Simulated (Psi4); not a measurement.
# CHAlFO+ (SMILES [O+]#[C][AlH][F]) at MN15/cc-pVQZ (density fitting, sweep point 5)

What is the vertical ionisation energy of CHAlFO+ at MN15/cc-pVQZ (density fitting, sweep point 5)? 

The results are computed with Psi4 1.11.

## Step 1: The structure to begin with

CHAlFO+ has 5 atoms, charge +1, and is taken as a singlet. SMILES: `[O+]#[C][AlH][F]`. The shape comes from GFN2-xTB, which is rough for such elements, and wasn't checked as a minimum.

Bond lengths: O1–C2 1.103 Å, C2–Al3 2.205 Å, Al3–F4 1.616 Å, Al3–H5 1.492 Å. Angles: O1–C2–Al3 171.0°, C2–Al3–F4 96.6°, C2–Al3–H5 117.4°, F4–Al3–H5 146.0°.

## Step 2: The energy at MN15/cc-pVQZ (density fitting, sweep point 5)

Contents of job.dat:

```
memory 1600 mb

molecule molecule1 {
  1 1
  O      0.875470    -1.765280     1.316800
  C      0.590070    -0.886690     0.714870
  Al    -0.292060     0.719910    -0.510680
  F     -1.742320     0.033220    -0.702740
  H      0.568840     1.898850    -0.818240
  symmetry c1
}

set {
  basis                cc-pVQZ
  puream               true
  scf_type             df
  dft_radial_points    99
  dft_spherical_points 590
}

energy("mn15")
```

Command:

```
$ psi4 -i job.dat -o job.out -n 1
```

job.out, cut to the lines that bear on the results:

```text
[...]
  Running in c1 symmetry.
[...]
  Nuclear repulsion =  125.006586218126358
[...]
  Multiplicity = 1
[...]
  Nalpha       = 18
  Nbeta        = 18
[...]
    Number of basis functions: 254
[...]
   @DF-RKS iter   1:  -455.66622141743545   -5.50549e-01   2.52293e-03 ADIIS/DIIS
[...]
   @DF-RKS iter   8:  -455.79403130306105   -4.87188e-08   2.56957e-07 DIIS
[...]
    Orbital Energies [Eh]
    ---------------------
    Doubly Occupied:
       1A    -55.582641     2A    -24.463693     3A    -19.187176
       4A    -10.436405     5A     -4.364567     6A     -3.054821
       7A     -3.051259     8A     -3.043489     9A     -1.470589
      10A     -1.406684    11A     -0.875765    12A     -0.790608
      13A     -0.787424    14A     -0.783583    15A     -0.726313
      16A     -0.689472    17A     -0.685720    18A     -0.630735
[...]
  @DF-RKS Final Energy:  -455.79403130306105
   => Energetics <=
    Nuclear Repulsion Energy =            125.0065862181263583
    One-Electron Energy =                -870.9010399888553593
    Two-Electron Energy =                 314.6941914266503204
    DFT Exchange-Correlation Energy =     -24.5937689589823911
    Empirical Dispersion Energy =           0.0000000000000000
    VV10 Nonlocal Energy =                  0.0000000000000000
    Total Energy =                       -455.7940313030610469
[...]
 Multipole Moments:
 ------------------------------------------------------------------------------------
     Multipole            Electronic (a.u.)      Nuclear  (a.u.)        Total (a.u.)
 ------------------------------------------------------------------------------------
 L = 1.  Multiply by 2.5417464519 to convert [e a0] to [Debye]
 Dipole X            :         -1.0303307            2.2126737            1.1823430
 Dipole Y            :         -0.1062550            0.8632822            0.7570272
 Dipole Z            :         -0.3518464            0.3966774            0.0448310
 Magnitude           :                                                    1.4046476
[...]
```

Wall time 56 s (1 thread of Intel Xeon Platinum 8488C (Sapphire Rapids), shared host); peak memory 1.4 GiB.

## Step 3: Doublet [CHAlFO]2+, same level

Contents of input.in:

```
memory 1.6 GB

molecule {
  2 2
  O      0.875470    -1.765280     1.316800
  C      0.590070    -0.886690     0.714870
  Al    -0.292060     0.719910    -0.510680
  F     -1.742320     0.033220    -0.702740
  H      0.568840     1.898850    -0.818240
  symmetry c1
}

set basis cc-pVQZ
set reference uks
set puream true
set scf_type df
set dft_radial_points 99
set dft_spherical_points 590
set maxiter 150

energy("mn15")
print_variables()
```

Command:

```
$ psi4 input.in input.out -n 1
```

input.out, cut to the lines that bear on the results:

```text
[...]
  Running in c1 symmetry.
[...]
  Nuclear repulsion =  125.006586218126358
[...]
  Multiplicity = 2
[...]
  Nalpha       = 18
  Nbeta        = 17
[...]
    Number of basis functions: 254
[...]
   @DF-UKS iter   1:  -454.91145749511122    2.04215e-01   2.62187e-03 ADIIS/DIIS
[...]
   @DF-UKS iter  11:  -455.07918016284208   -1.96729e-07   9.38572e-07 DIIS
[...]
   @S^2 Observed:                7.630793172E-01
[...]
    Orbital Energies [Eh]
    ---------------------
    Alpha Occupied:
       1A    -55.914065     2A    -24.768252     3A    -19.396038
       4A    -10.662539     5A     -4.688702     6A     -3.377639
       7A     -3.374272     8A     -3.371783     9A     -1.696072
      10A     -1.670248    11A     -1.088045    12A     -1.043187
      13A     -1.001387    14A     -1.000137    15A     -0.983900
      16A     -0.980389    17A     -0.968731    18A     -0.959172
    Alpha Virtual:
      19A     -0.523781    20A     -0.488166    21A     -0.477515
      22A     -0.432727    23A     -0.422927    24A     -0.269685
      25A     -0.234538    26A     -0.233245    27A     -0.227855
[...]
  @DF-UKS Final Energy:  -455.07918016284208
   => Energetics <=
    Nuclear Repulsion Energy =            125.0065862181263583
    One-Electron Energy =                -860.9562659714562187
    Two-Electron Energy =                 305.2416295361336438
    DFT Exchange-Correlation Energy =     -24.3711299456458867
    Empirical Dispersion Energy =           0.0000000000000000
    VV10 Nonlocal Energy =                  0.0000000000000000
    Total Energy =                       -455.0791801628420785
[...]
 Multipole Moments:
 ------------------------------------------------------------------------------------
     Multipole            Electronic (a.u.)      Nuclear  (a.u.)        Total (a.u.)
 ------------------------------------------------------------------------------------
 L = 1.  Multiply by 2.5417464519 to convert [e a0] to [Debye]
 Dipole X            :         -0.6680302            2.2126737            1.5446435
 Dipole Y            :          1.6895778            0.8632822            2.5528600
 Dipole Z            :         -1.1954390            0.3966774           -0.7987616
 Magnitude           :                                                    3.0888570
[...]
```

Wall time 1.9 min (1 thread of Intel Xeon Platinum 8488C (Sapphire Rapids), shared host); peak memory 1.4 GiB.

## Step 4: What came out

At MN15/cc-pVQZ (density fitting, sweep point 5):

| quantity | value |
| --- | --- |
| singlet CHAlFO+: total energy | -455.79403 Eh |
| singlet CHAlFO+: HOMO energy | -17.16 eV |
| singlet CHAlFO+: LUMO energy | -8.04 eV |
| singlet CHAlFO+: HOMO–LUMO gap | 9.12 eV |
| doublet [CHAlFO]2+: total energy | -455.07918 Eh |
| doublet [CHAlFO]2+: HOMO energy (highest over α and β) | -25.14 eV |
| doublet [CHAlFO]2+: LUMO energy (lowest over α and β) | -21.53 eV |
| doublet [CHAlFO]2+: ⟨S²⟩ | 0.763 |
| vertical ionisation energy (to the doublet dication) | 19.452 eV |

**Reading.** Removing an electron at fixed nuclei costs 19.45 eV (1877 kJ/mol). −ε(HOMO) before ionisation, 17.16 eV, is 2.29 eV below this ionisation energy.
